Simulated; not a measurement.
# YbNi2 (MgCu2 type): the equilibrium volume

Aim: the volume at which the pressure of YbNi2 (MgCu2 type) vanishes.

Method: DFT r²SCAN, scalar-relativistic, plane waves, PAW (the target; the first runs use scalar-relativistic PBE).

1 further run of the same task is left out (it didn't finish). Runs told in other sessions of the task aren't counted.

## Step 1: The starting structure

Symmetry: Fd-3m, No. 227, cubic system. Conventional cell: a = 7.123 Å, b = 7.123 Å, c = 7.123 Å, α = 90.00°, β = 90.00°, γ = 90.00°. Around Yb (site symmetry -43m) lie 12 Ni at 2.95 Å and 4 Yb at 3.08 Å. Ni (site symmetry -3m) is surrounded by 6 Ni at 2.52 Å and 6 Yb at 2.95 Å.

Coordinates:

```cif
data_structure
_symmetry_space_group_name_H-M 'P 1'
_symmetry_Int_Tables_number 1
_cell_length_a 5.0364
_cell_length_b 5.0364
_cell_length_c 5.0364
_cell_angle_alpha 60.000
_cell_angle_beta 60.000
_cell_angle_gamma 60.000
_cell_volume 90.33
loop_
_atom_site_label
_atom_site_type_symbol
_atom_site_fract_x
_atom_site_fract_y
_atom_site_fract_z
_atom_site_occupancy
Yb1 Yb 0.75000 0.75000 0.75000 1
Yb2 Yb 0.50000 0.50000 0.50000 1
Ni1 Ni 0.12500 0.12500 0.12500 1
Ni2 Ni 0.62500 0.12500 0.12500 1
Ni3 Ni 0.12500 0.62500 0.12500 1
Ni4 Ni 0.12500 0.12500 0.62500 1
```

The moments start at Ni 0.80 μB.

## Step 2: The first run (PBE, 6×6×6 mesh)

Contents of input.yaml:

```yaml
crystal:
  lattice:
    - [0.0, 3.5612957924, 3.5612957924]
    - [3.5612957924, 0.0, 3.5612957924]
    - [3.5612957924, 3.5612957924, 0.0]
  atoms:
    - { symbol: Yb, position: [0.75, 0.75, 0.75] }
    - { symbol: Yb, position: [0.5, 0.5, 0.5] }
    - { symbol: Ni, position: [0.125, 0.125, 0.125], spin: 0.8 }
    - { symbol: Ni, position: [0.625, 0.125, 0.125], spin: 0.8 }
    - { symbol: Ni, position: [0.125, 0.625, 0.125], spin: 0.8 }
    - { symbol: Ni, position: [0.125, 0.125, 0.625], spin: 0.8 }
basis:
  ecutwfc: 420
  ecutrho_ratio: 4
kpoints:
  mp_grid: { grid: [6, 6, 6] }
hamiltonian:
  xc: pbe
scf:
  occupations: { method: gaussian, width: 0.05 }
output:
  forces: true
  stress: true
  eigenvalues: true
  populations: true
magnetization:
  spin_polarized: true
```

Run with:

```
$ dft run input.yaml --threads 4 --pin off --max-ram 7168MiB --backend cpu --events-out ev --progress --plain --runs-dir out
```

The program printed, shortened:

```text
Warning: RAYON_NUM_THREADS=4 ignored (pool sized by the plan → 4); use --threads N
Yb: projections on atomic orbitals take those of the free atom [Kr 4d10] 4f14 5s2 5p6 5d0 6s2, of charge +0.00 (hamiltonian.pseudopotentials.projection_atoms); the dataset's partial waves leave at most 1.5e-4 of an orbital's norm unspanned inside its sphere
[...]
Pseudopotentials: kind: paw
Pseudopotential: Yb, paw, valence charge 24, recommended cutoff 420 eV (normal), Yb.paw
Pseudopotential: Ni, paw, valence charge 18, recommended cutoff 420 eV (normal), Ni.paw
Functional definition: PBE
[...]
Crystal: 6 atoms, lattice volume = 90.335 Å³
Basis set: ecut = 420 eV, 1807 PW (Γ), exchange–correlation on 72×72×72 points (8 copies of the dense FFT grid, shifted against one another)
Bands: 74, of which v1, the nominal top of the filled ones, is band 60 counted from 1 (59 counted from 0)
Symmetry: 48 space group operations
Space group: Fd-3m (ITA 227), of the structure as read, at distance tolerance 4.5e-5 Å
Magnetic group: BNS 227.128 (UNI 1630), of the structure as read, at distance tolerance 4.5e-5 Å
k-points: 16 of 216
[...]
Starting moments: Σ|m| = 3.2 μB on 4 of 6 sites
[...]
SCF iter   1: F=—  HF=-50947.430412 eV  |F-HF|=—  |Δ(HF+E_count)|=         —  Δρ=5.52e-2 (↑5.52e-2 ↓4.00e-2)  dr2=2.40e0  dr2_m=1.15e0  M=1.686 μB ∫|m|=2.002 μB  β_m=0.30  ethr=2.00e-3  ⟨swp⟩=1.3  Hψ=12645  notcnv=0
[...]
spin=Collinear: Kerker preconditioning applied to the charge; magnetization (m = ρ↑ − ρ↓) channel mixes plain (no charge-response kernel on spin).
[...]
WARN: the starting moments were not kept: the SCF closed with an absolute magnetisation of 6.8e-5 μB, where they sum to 3.2 μB in size (4 sites). That is at most 0.1 of that sum. Measured as dr2_m measures the in/out step, that magnetisation stands 2.1e-9 eV from none, at or under the [...]
SCF converged after 17 iterations
Magnetization: -0.0001 μB (60.0000 up, 60.0000 down)
Absolute magnetization: 0.0001 μB (∫|ρ↑−ρ↓|, with the PAW one-centre terms)
Spin contamination: 0.0000 ħ² per cell (⟨S²⟩ above its minimum at these occupations)
Per-site moments (μB) at R_I (Å): [(-1.713510517089774e-5, 1.2180590720576658), (-1.7135105171034236e-5, 1.2180590720576663), (-7.450726948211194e-6, 1.038764266904578), (-7.4507269483530065e-6, 1.038764266904578), (-7.450726948342538e-6, 1.038764266904578), (-7.450726948723031e-6, [...]
Free energy (F): -50950.849566 eV
[...]
E sigma→0 (E₀):  -50950.842615 eV
Entropy (-TS):   -0.013901 eV (-2.317 meV/atom)
Fermi energy:    17.244592 eV
[...]
--- Forces (eV/Å), atoms counted from 1 ---
  atom   1  Yb    -0.00000000     0.00000000     0.00000000
  atom   2  Yb     0.00000000    -0.00000000    -0.00000000
  atom   3  Ni     0.00000000     0.00000000     0.00000000
  atom   4  Ni     0.00000000    -0.00000000     0.00000000
  atom   5  Ni     0.00000000    -0.00000000    -0.00000000
  atom   6  Ni     0.00000000    -0.00000000     0.00000000
[...]
--- Stress (GPa, compression-positive) ---
        0.673022       0.000000       0.000000
       -0.000000       0.673022       0.000000
        0.000000      -0.000000       0.673022
  P = ⅓ Tr σ = 0.6730 GPa (6.730 kbar)
--- Band table (eV; the first three rows and the last of 32) ---
[...]
--- Löwdin populations: 6 sites ---
  site symbol       q [e]    m [muB]
     0     Yb     24.5620    -0.0000
     1     Yb     24.5620    -0.0000
     2     Ni     17.5521    -0.0000
     3     Ni     17.5521    -0.0000
     4     Ni     17.5521    -0.0000
     5     Ni     17.5521    -0.0000
  spilling = 0.005562 (of n_electrons = 120.000000)
```

It took 11 s on 4 threads of Arm Neoverse V2, shared host; peak memory 0.6 GiB.

In short: volume 15.056 Å³/atom, pressure 0.67 GPa, metallic, no moment left.

## Step 3: Stepping to 15.123 Å³/atom (PBE, 6×6×6 mesh)

Contents of input.yaml:

```yaml
crystal:
  lattice:
    - [0.0, 3.5666141324, 3.5666141324]
    - [3.5666141324, 0.0, 3.5666141324]
    - [3.5666141324, 3.5666141324, 0.0]
  atoms:
    - { symbol: Yb, position: [0.75, 0.75, 0.75] }
    - { symbol: Yb, position: [0.5, 0.5, 0.5] }
    - { symbol: Ni, position: [0.125, 0.125, 0.125], spin: 0.05 }
    - { symbol: Ni, position: [0.625, 0.125, 0.125], spin: 0.05 }
    - { symbol: Ni, position: [0.125, 0.625, 0.125], spin: 0.05 }
    - { symbol: Ni, position: [0.125, 0.125, 0.625], spin: 0.05 }
basis:
  ecutwfc: 420
  ecutrho_ratio: 4
kpoints:
  mp_grid: { grid: [6, 6, 6] }
hamiltonian:
  xc: pbe
scf:
  occupations: { method: gaussian, width: 0.05 }
output:
  forces: true
  stress: true
  eigenvalues: true
  populations: true
magnetization:
  spin_polarized: true
```

Run with:

```
$ dft run input.yaml --threads 4 --pin off --max-ram 7168MiB --backend cpu --events-out ev --progress --plain --runs-dir out
```

The program printed, shortened:

```text
Warning: RAYON_NUM_THREADS=4 ignored (pool sized by the plan → 4); use --threads N
Yb: projections on atomic orbitals take those of the free atom [Kr 4d10] 4f14 5s2 5p6 5d0 6s2, of charge +0.00 (hamiltonian.pseudopotentials.projection_atoms); the dataset's partial waves leave at most 1.5e-4 of an orbital's norm unspanned inside its sphere
[...]
[... 4 set-up lines as earlier in the session ...]
[...]
Crystal: 6 atoms, lattice volume = 90.740 Å³
Basis set: ecut = 420 eV, 1807 PW (Γ), exchange–correlation on 72×72×72 points (8 copies of the dense FFT grid, shifted against one another)
Bands: 73, of which v1, the nominal top of the filled ones, is band 60 counted from 1 (59 counted from 0)
[... 2 set-up lines as earlier in the session ...]
[...]
WARN: the starting moments were not kept: the SCF closed with an absolute magnetisation of 2.3e-4 μB, where they sum to 0.2 μB in size (4 sites). That is at most 0.1 of that sum. Measured as dr2_m measures the in/out step, that magnetisation stands 2.1e-8 eV from none, at or under the [...]
Free energy (F): -50950.850604 eV
[...]
E sigma→0 (E₀):  -50950.843603 eV
Entropy (-TS):   -0.014002 eV (-2.334 meV/atom)
Fermi energy:    17.153577 eV
[...]
--- Forces (eV/Å), atoms counted from 1 ---
  atom   1  Yb     0.00000000     0.00000000    -0.00000000
  atom   2  Yb     0.00000000     0.00000000    -0.00000000
  atom   3  Ni     0.00000000    -0.00000000     0.00000000
  atom   4  Ni     0.00000000    -0.00000000    -0.00000000
  atom   5  Ni     0.00000000     0.00000000    -0.00000000
  atom   6  Ni     0.00000000    -0.00000000    -0.00000000
[...]
--- Stress (GPa, compression-positive) ---
        0.182359       0.000000      -0.000000
        0.000000       0.182359       0.000000
       -0.000000      -0.000000       0.182359
  P = ⅓ Tr σ = 0.1824 GPa (1.824 kbar)
--- Band table (eV; the first three rows and the last of 32) ---
[...]
--- Löwdin populations: 6 sites ---
  site symbol       q [e]    m [muB]
     0     Yb     24.5588    -0.0000
     1     Yb     24.5588    -0.0000
     2     Ni     17.5533    -0.0000
     3     Ni     17.5533    -0.0000
     4     Ni     17.5533    -0.0000
     5     Ni     17.5533    -0.0000
  spilling = 0.005576 (of n_electrons = 120.000000)
```

Run time: 11 s. Hardware: 4 threads of Arm Neoverse V2, shared host; peak memory 0.6 GiB.

Read off: volume 15.123 Å³/atom, pressure 0.18 GPa, no gap, no moment left.

## Step 4: First run at r²SCAN

Contents of input.yaml:

```yaml
crystal:
  lattice:
    - [0.0, 3.5666141324, 3.5666141324]
    - [3.5666141324, 0.0, 3.5666141324]
    - [3.5666141324, 3.5666141324, 0.0]
  atoms:
    - { symbol: Yb, position: [0.75, 0.75, 0.75] }
    - { symbol: Yb, position: [0.5, 0.5, 0.5] }
    - { symbol: Ni, position: [0.125, 0.125, 0.125], spin: 0.8 }
    - { symbol: Ni, position: [0.625, 0.125, 0.125], spin: 0.8 }
    - { symbol: Ni, position: [0.125, 0.625, 0.125], spin: 0.8 }
    - { symbol: Ni, position: [0.125, 0.125, 0.625], spin: 0.8 }
basis:
  ecutwfc: 500
  ecutrho_ratio: 4
kpoints:
  mp_grid: { grid: [8, 8, 8] }
hamiltonian:
  xc: r2scan
scf:
  occupations: { method: gaussian, width: 0.05 }
output:
  forces: true
  stress: true
  eigenvalues: true
  populations: true
magnetization:
  spin_polarized: true
```

Run with:

```
$ dft run input.yaml --threads 4 --pin off --max-ram 7168MiB --backend cpu --events-out ev --progress --plain --runs-dir out
```

The program printed, shortened:

```text
Warning: RAYON_NUM_THREADS=4 ignored (pool sized by the plan → 4); use --threads N
Yb: projections on atomic orbitals take those of the free atom [Kr 4d10] 4f14 5s2 5p6 5d0 6s2, of charge +0.00 (hamiltonian.pseudopotentials.projection_atoms); the dataset's partial waves leave at most 1.5e-4 of an orbital's norm unspanned inside its sphere
[...]
[... 1 set-up line as earlier in the session ...]
Pseudopotential: Yb, paw, valence charge 24, recommended cutoff 500 eV (meta_gga), Yb.paw
Pseudopotential: Ni, paw, valence charge 18, recommended cutoff 500 eV (meta_gga), Ni.paw
Functional definition: r2SCAN
[...]
Crystal: 6 atoms, lattice volume = 90.740 Å³
Basis set: ecut = 500 eV, 2277 PW (Γ), exchange–correlation on 160×160×160 points (64 copies of the dense FFT grid, shifted against one another)
Bands: 74, of which v1, the nominal top of the filled ones, is band 60 counted from 1 (59 counted from 0)
[... 1 set-up line as earlier in the session ...]
[...]
Entropy (-TS):   -0.012788 eV (-2.131 meV/atom)
Fermi energy:    17.068684 eV
[...]
--- Forces (eV/Å), atoms counted from 1 ---
  atom   1  Yb     0.00000000     0.00000000     0.00000000
  atom   2  Yb     0.00000000     0.00000000    -0.00000000
  atom   3  Ni     0.00000000     0.00000000    -0.00000000
  atom   4  Ni     0.00000000    -0.00000000     0.00000000
  atom   5  Ni     0.00000000    -0.00000000     0.00000000
  atom   6  Ni     0.00000000    -0.00000000     0.00000000
[...]
--- Stress (GPa, compression-positive) ---
       -3.859468       0.000000       0.000000
        0.000000      -3.859468       0.000000
        0.000000       0.000000      -3.859468
  P = ⅓ Tr σ = -3.8595 GPa (-38.595 kbar)
--- Band table (eV; the first three rows and the last of 58) ---
[...]
--- Löwdin populations: 6 sites ---
  site symbol       q [e]    m [muB]
     0     Yb     24.5286     0.0720
     1     Yb     24.5286     0.0720
     2     Ni     17.5634     0.2838
     3     Ni     17.5634     0.2838
     4     Ni     17.5634     0.2838
     5     Ni     17.5634     0.2838
  spilling = 0.005745 (of n_electrons = 120.000000)
```

Wall time 58 s (4 threads of Arm Neoverse V2, shared host); peak memory 1 GiB.

Result: volume 15.123 Å³/atom, pressure -3.86 GPa, no gap, spin moments in the atoms' spheres Yb 0.15; Ni 0.29 μB.

## Step 5: Next volume: 14.734 Å³/atom

Contents of input.yaml:

```yaml
crystal:
  lattice:
    - [0.0, 3.5357585548, 3.5357585548]
    - [3.5357585548, 0.0, 3.5357585548]
    - [3.5357585548, 3.5357585548, 0.0]
  atoms:
    - { symbol: Yb, position: [0.75, 0.75, 0.75] }
    - { symbol: Yb, position: [0.5, 0.5, 0.5] }
    - { symbol: Ni, position: [0.125, 0.125, 0.125], spin: 0.32 }
    - { symbol: Ni, position: [0.625, 0.125, 0.125], spin: 0.32 }
    - { symbol: Ni, position: [0.125, 0.625, 0.125], spin: 0.32 }
    - { symbol: Ni, position: [0.125, 0.125, 0.625], spin: 0.32 }
basis:
  ecutwfc: 500
  ecutrho_ratio: 4
kpoints:
  mp_grid: { grid: [8, 8, 8] }
hamiltonian:
  xc: r2scan
scf:
  occupations: { method: gaussian, width: 0.05 }
output:
  forces: true
  stress: true
  eigenvalues: true
  populations: true
magnetization:
  spin_polarized: true
```

Run with:

```
$ dft run input.yaml --threads 4 --pin off --max-ram 7168MiB --backend cpu --events-out ev --progress --plain --runs-dir out
```

The program printed, shortened:

```text
Warning: RAYON_NUM_THREADS=4 ignored (pool sized by the plan → 4); use --threads N
Yb: projections on atomic orbitals take those of the free atom [Kr 4d10] 4f14 5s2 5p6 5d0 6s2, of charge +0.00 (hamiltonian.pseudopotentials.projection_atoms); the dataset's partial waves leave at most 1.5e-4 of an orbital's norm unspanned inside its sphere
[...]
[... 4 set-up lines as earlier in the session ...]
[...]
Crystal: 6 atoms, lattice volume = 88.405 Å³
Basis set: ecut = 500 eV, 2229 PW (Γ), exchange–correlation on 160×160×160 points (64 copies of the dense FFT grid, shifted against one another)
Bands: 73, of which v1, the nominal top of the filled ones, is band 60 counted from 1 (59 counted from 0)
[... 1 set-up line as earlier in the session ...]
[...]
Entropy (-TS):   -0.014665 eV (-2.444 meV/atom)
Fermi energy:    17.615955 eV
[...]
--- Forces (eV/Å), atoms counted from 1 ---
  atom   1  Yb     0.00000000     0.00000000    -0.00000000
  atom   2  Yb     0.00000000    -0.00000000    -0.00000000
  atom   3  Ni     0.00000000     0.00000000    -0.00000000
  atom   4  Ni    -0.00000000     0.00000000     0.00000000
  atom   5  Ni    -0.00000000     0.00000000    -0.00000000
  atom   6  Ni     0.00000000     0.00000000     0.00000000
[...]
--- Stress (GPa, compression-positive) ---
       -0.977169       0.000000       0.000000
        0.000000      -0.977169       0.000000
        0.000000      -0.000000      -0.977169
  P = ⅓ Tr σ = -0.9772 GPa (-9.772 kbar)
--- Band table (eV; the first three rows and the last of 58) ---
[...]
--- Löwdin populations: 6 sites ---
  site symbol       q [e]    m [muB]
     0     Yb     24.5369     0.1714
     1     Yb     24.5369     0.1714
     2     Ni     17.5612     0.2460
     3     Ni     17.5612     0.2460
     4     Ni     17.5612     0.2460
     5     Ni     17.5612     0.2460
  spilling = 0.005677 (of n_electrons = 120.000000)
```

It took 46 s on 4 threads of Arm Neoverse V2, shared host; peak memory 1 GiB.

This gives: volume 14.734 Å³/atom, pressure -0.98 GPa, metallic, spin moments in the atoms' spheres Yb 0.23; Ni 0.25 μB.

## Step 6: Next volume: 14.614 Å³/atom

Contents of input.yaml:

```yaml
crystal:
  lattice:
    - [0.0, 3.5261238566, 3.5261238566]
    - [3.5261238566, 0.0, 3.5261238566]
    - [3.5261238566, 3.5261238566, 0.0]
  atoms:
    - { symbol: Yb, position: [0.75, 0.75, 0.75] }
    - { symbol: Yb, position: [0.5, 0.5, 0.5] }
    - { symbol: Ni, position: [0.125, 0.125, 0.125], spin: 0.28 }
    - { symbol: Ni, position: [0.625, 0.125, 0.125], spin: 0.28 }
    - { symbol: Ni, position: [0.125, 0.625, 0.125], spin: 0.28 }
    - { symbol: Ni, position: [0.125, 0.125, 0.625], spin: 0.28 }
basis:
  ecutwfc: 500
  ecutrho_ratio: 4
kpoints:
  mp_grid: { grid: [8, 8, 8] }
hamiltonian:
  xc: r2scan
scf:
  occupations: { method: gaussian, width: 0.05 }
output:
  forces: true
  stress: true
  eigenvalues: true
  populations: true
magnetization:
  spin_polarized: true
```

Run with:

```
$ dft run input.yaml --threads 4 --pin off --max-ram 7168MiB --backend cpu --events-out ev --progress --plain --runs-dir out
```

The program printed, shortened:

```text
Warning: RAYON_NUM_THREADS=4 ignored (pool sized by the plan → 4); use --threads N
Yb: projections on atomic orbitals take those of the free atom [Kr 4d10] 4f14 5s2 5p6 5d0 6s2, of charge +0.00 (hamiltonian.pseudopotentials.projection_atoms); the dataset's partial waves leave at most 1.5e-4 of an orbital's norm unspanned inside its sphere
[...]
[... 4 set-up lines as earlier in the session ...]
[...]
Crystal: 6 atoms, lattice volume = 87.684 Å³
Basis set: ecut = 500 eV, 2229 PW (Γ), exchange–correlation on 160×160×160 points (64 copies of the dense FFT grid, shifted against one another)
Bands: 73, of which v1, the nominal top of the filled ones, is band 60 counted from 1 (59 counted from 0)
[... 1 set-up line as earlier in the session ...]
[...]
Entropy (-TS):   -0.012064 eV (-2.011 meV/atom)
Fermi energy:    17.764447 eV
[...]
--- Forces (eV/Å), atoms counted from 1 ---
  atom   1  Yb     0.00000000     0.00000000     0.00000000
  atom   2  Yb     0.00000000     0.00000000    -0.00000000
  atom   3  Ni     0.00000000     0.00000000     0.00000000
  atom   4  Ni     0.00000000    -0.00000000     0.00000000
  atom   5  Ni     0.00000000     0.00000000     0.00000000
  atom   6  Ni     0.00000000    -0.00000000    -0.00000000
[...]
--- Stress (GPa, compression-positive) ---
       -0.088705      -0.000000       0.000000
       -0.000000      -0.088705       0.000000
        0.000000      -0.000000      -0.088705
  P = ⅓ Tr σ = -0.0887 GPa (-0.887 kbar)
--- Band table (eV; the first three rows and the last of 58) ---
[...]
--- Löwdin populations: 6 sites ---
  site symbol       q [e]    m [muB]
     0     Yb     24.5512     0.0711
     1     Yb     24.5512     0.0711
     2     Ni     17.5556     0.2589
     3     Ni     17.5556     0.2589
     4     Ni     17.5556     0.2589
     5     Ni     17.5556     0.2589
  spilling = 0.005627 (of n_electrons = 120.000000)
```

It took 3.3 min on 4 threads of Arm Neoverse V2, shared host; peak memory 1.9 GiB.

Result: volume 14.614 Å³/atom, pressure -0.09 GPa, metallic, spin moments in the atoms' spheres Yb 0.15; Ni 0.26 μB.

## Step 7: Pressure against volume so far

| step | level | mesh | relaxed | volume (Å³/atom) | pressure (GPa) |
| --- | --- | --- | --- | --- | --- |
| 2 | PBE | 6×6×6 | nothing | 15.056 | 0.67 |
| 3 | PBE | 6×6×6 | nothing | 15.123 | 0.18 |
| 4 | r²SCAN | 8×8×8 | nothing | 15.123 | -3.86 |
| 5 | r²SCAN | 8×8×8 | nothing | 14.734 | -0.98 |
| 6 | r²SCAN | 8×8×8 | nothing | 14.614 | -0.09 |

How the cell compares, before and after:

| cell as typed | before | after | change |
| --- | --- | --- | --- |
| a (Å) | 5.036 | 4.987 | -1.0 % |
| b (Å) | 5.036 | 4.987 | -1.0 % |
| c (Å) | 5.036 | 4.987 | -1.0 % |
| volume (Å³/atom) | 15.056 | 14.614 | -2.9 % |
| shortest distance (Å) | 2.518 | 2.493 | -1.0 % |
| space group | Fd-3m | Fd-3m | same |

## Step 8: Results

| quantity | value |
| --- | --- |
| volume | 14.614 Å³/atom |
| pressure | -0.09 GPa |
| conventional cell | a = 7.052 Å, b = 7.052 Å, c = 7.052 Å, α = 90.00°, β = 90.00°, γ = 90.00° |
| gap on the mesh | none (metal) |
| spin moments in spheres | Yb 0.15; Ni 0.26 μB |

**Reading.** From the first run shown, the volume went from 15.06 to 14.61 Å³/atom (-2.9 %) in 5 runs, where the pressure is zero within 0.09 GPa. No U acts on the 4f shell, so its levels can lie too near the Fermi level. Spin–orbit coupling is left out, though the cell holds Yb; it splits the 4f levels.
